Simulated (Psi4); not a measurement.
# B3LYP/def2-TZVP (Cholesky decomposition, core potential, cholesky tolerance 1e-05, sweep point 7) run of SbH3 (SMILES [H][Sb]([H])[H])

What is the vertical ionisation energy of SbH3 at B3LYP/def2-TZVP (Cholesky decomposition, core potential, cholesky tolerance 1e-05, sweep point 7)? 

The calculation is run with Psi4 1.11.

2 further runs of the same task are left out: 2 set aside as unsound or not needed.

**1. The system as given**

SbH3 has 4 atoms, charge 0, and is taken as a singlet. SMILES: `[H][Sb]([H])[H]`. Geometry: a GFN2-xTB relaxation, a rough one for these elements and not checked as a minimum.

Bond lengths: Sb1–H2 1.686 Å, Sb1–H3 1.685 Å, Sb1–H4 1.686 Å. Angles: H2–Sb1–H3 88.9°, H2–Sb1–H4 88.6°, H3–Sb1–H4 88.8°.

**2. The energy at B3LYP/def2-TZVP (Cholesky decomposition, core potential, cholesky tolerance 1e-05, sweep point 7)**

The input, calc.py:

```python
import psi4

psi4.set_memory(1600000000)
psi4.set_num_threads(1)
psi4.set_output_file('psi4.out', False)

geom = psi4.geometry("""
0 1
Sb    -0.005390     0.006960     0.745310
H      1.362810    -0.030960    -0.238400
H     -0.656650     1.191140    -0.261420
H     -0.700770    -1.167140    -0.245490
units angstrom
symmetry c1
""")

psi4.set_options(dict(puream=True, scf_type='cd', dft_radial_points=99, dft_spherical_points=590, cholesky_tolerance=1e-05))

e, wfn = psi4.energy("b3lyp/def2-TZVP", molecule=geom, return_wfn=True)
print('E =', round(e, 9))
```

Launch:

```bash
$ python calc.py
```

psi4.out:

```text
[...]
    !!!  WARNING: ECP capability is in beta. Please check occupations closely.  !!!
[...]
  Running in c1 symmetry.
[...]
  Nuclear repulsion =   22.333711328745839
[...]
  Multiplicity = 1
[...]
  Nalpha       = 13
  Nbeta        = 13
[...]
    Number of basis functions: 68
[...]
   @RKS iter   1:  -241.84279411854095   -1.38261e+00   1.13374e-02 DIIS/ADIIS
[...]
   @RKS iter   7:  -242.11708284942935   -7.28460e-08   4.13403e-07 DIIS
[...]
    Orbital Energies [Eh]
    ---------------------
    Doubly Occupied:
       1A     -5.710483     2A     -3.938211     3A     -3.938203
       4A     -3.933197     5A     -1.296441     6A     -1.296440
       7A     -1.292013     8A     -1.292007     9A     -1.288860
      10A     -0.586714    11A     -0.342791    12A     -0.342306
      13A     -0.275343
[...]
  @RKS Final Energy:  -242.11708284942935
   => Energetics <=
    Nuclear Repulsion Energy =             22.3337113287458386
    One-Electron Energy =                -466.0876024606880037
    Two-Electron Energy =                 218.3058420665839492
    DFT Exchange-Correlation Energy =     -16.6690337840711429
    Empirical Dispersion Energy =           0.0000000000000000
    VV10 Nonlocal Energy =                  0.0000000000000000
    Total Energy =                       -242.1170828494293517
[...]
 Multipole Moments:
 ------------------------------------------------------------------------------------
     Multipole            Electronic (a.u.)      Nuclear  (a.u.)        Total (a.u.)
 ------------------------------------------------------------------------------------
 L = 1.  Multiply by 2.5417464519 to convert [e a0] to [Debye]
 Dipole X            :         -0.0334122            0.0321278           -0.0012844
 Dipole Y            :          0.0446638           -0.0414860            0.0031778
 Dipole Z            :          4.6318603           -4.4425198            0.1893405
 Magnitude           :                                                    0.1893715
[...]
```

Standard output:

```text
E = -242.117082849
```

It took 8.7 s on 1 thread of Intel Xeon Platinum 8375C at 2.90GHz (Ice Lake), shared host; peak memory 0.65 GiB.

**3. The doublet cation at the same level**

The input, h3sb.py:

```python
import psi4

psi4.set_memory('1600 MB')
psi4.set_num_threads(1)
psi4.set_output_file('output.dat', False)

m = psi4.geometry("""
1 2
Sb    -0.005390     0.006960     0.745310
H      1.362810    -0.030960    -0.238400
H     -0.656650     1.191140    -0.261420
H     -0.700770    -1.167140    -0.245490
symmetry c1
""")

options = {'basis': 'def2-TZVP', 'reference': 'uks', 'puream': True, 'scf_type': 'cd', 'dft_radial_points': 99, 'dft_spherical_points': 590, 'cholesky_tolerance': 1e-05, 'maxiter': 150}
psi4.set_options(options)

energy_value, wavefunction = psi4.energy("b3lyp", return_wfn=True)
print('E =', round(energy_value, 9))
```

Launch:

```bash
$ python h3sb.py
```

output.dat:

```text
[...]
    !!!  WARNING: ECP capability is in beta. Please check occupations closely.  !!!
[...]
  Running in c1 symmetry.
[...]
  Nuclear repulsion =   22.333711328745839
[...]
  Multiplicity = 2
[...]
  Nalpha       = 13
  Nbeta        = 12
[...]
    Number of basis functions: 68
[...]
   @UKS iter   1:  -241.60224266354416   -1.14206e+00   9.19186e-03 DIIS/ADIIS
[...]
   @UKS iter   8:  -241.74438324919743   -9.69436e-08   4.60605e-07 DIIS
[...]
   @S^2 Observed:                7.521513284E-01
[...]
    Orbital Energies [Eh]
    ---------------------
    Alpha Occupied:
       1A     -6.015493     2A     -4.245213     3A     -4.239426
       4A     -4.239419     5A     -1.600697     6A     -1.600664
       7A     -1.599411     8A     -1.593625     9A     -1.593607
      10A     -0.870280    11A     -0.607187    12A     -0.606571
      13A     -0.571682
    Alpha Virtual:
      14A     -0.259624    15A     -0.259244    16A     -0.186961
      17A     -0.083628    18A     -0.075228    19A     -0.075139
      20A     -0.072405    21A     -0.067706    22A     -0.067673
      23A      0.061869    24A      0.092190    25A      0.092228
[...]
  @UKS Final Energy:  -241.74438324919743
   => Energetics <=
    Nuclear Repulsion Energy =             22.3337113287458386
    One-Electron Energy =                -458.4621925026502822
    Two-Electron Energy =                 210.8259239037916473
    DFT Exchange-Correlation Energy =     -16.4418259790846122
    Empirical Dispersion Energy =           0.0000000000000000
    VV10 Nonlocal Energy =                  0.0000000000000000
    Total Energy =                       -241.7443832491974263
[...]
 Multipole Moments:
 ------------------------------------------------------------------------------------
     Multipole            Electronic (a.u.)      Nuclear  (a.u.)        Total (a.u.)
 ------------------------------------------------------------------------------------
 L = 1.  Multiply by 2.5417464519 to convert [e a0] to [Debye]
 Dipole X            :         -0.0322232            0.0321278           -0.0000954
 Dipole Y            :          0.0424819           -0.0414860            0.0009959
 Dipole Z            :          4.4471553           -4.4425198            0.0046355
 Magnitude           :                                                    0.0047422
[...]
```

On the terminal:

```text
E = -241.744383249
```

Wall time 14 s (1 thread of Intel Xeon Platinum 8375C at 2.90GHz (Ice Lake), shared host); peak memory 0.65 GiB.

**4. Results**

At B3LYP/def2-TZVP (Cholesky decomposition, core potential, cholesky tolerance 1e-05, sweep point 7):

```
                                          quantity          value
                        singlet SbH3: total energy  -242.11708 Eh
                       singlet SbH3: dipole moment         0.48 D
                         singlet SbH3: HOMO energy       -7.49 eV
                         singlet SbH3: LUMO energy       -0.36 eV
                       singlet SbH3: HOMO–LUMO gap        7.13 eV
                      doublet cation: total energy  -241.74438 Eh
doublet cation: HOMO energy (highest over α and β)      -15.56 eV
 doublet cation: LUMO energy (lowest over α and β)      -12.83 eV
                              doublet cation: ⟨S²⟩          0.752
vertical ionisation energy (to the doublet cation)      10.142 eV
```

**Reading.** The vertical ionisation energy comes to 10.14 eV (979 kJ/mol). −ε(HOMO) before ionisation, 7.49 eV, is 2.65 eV below this ionisation energy.
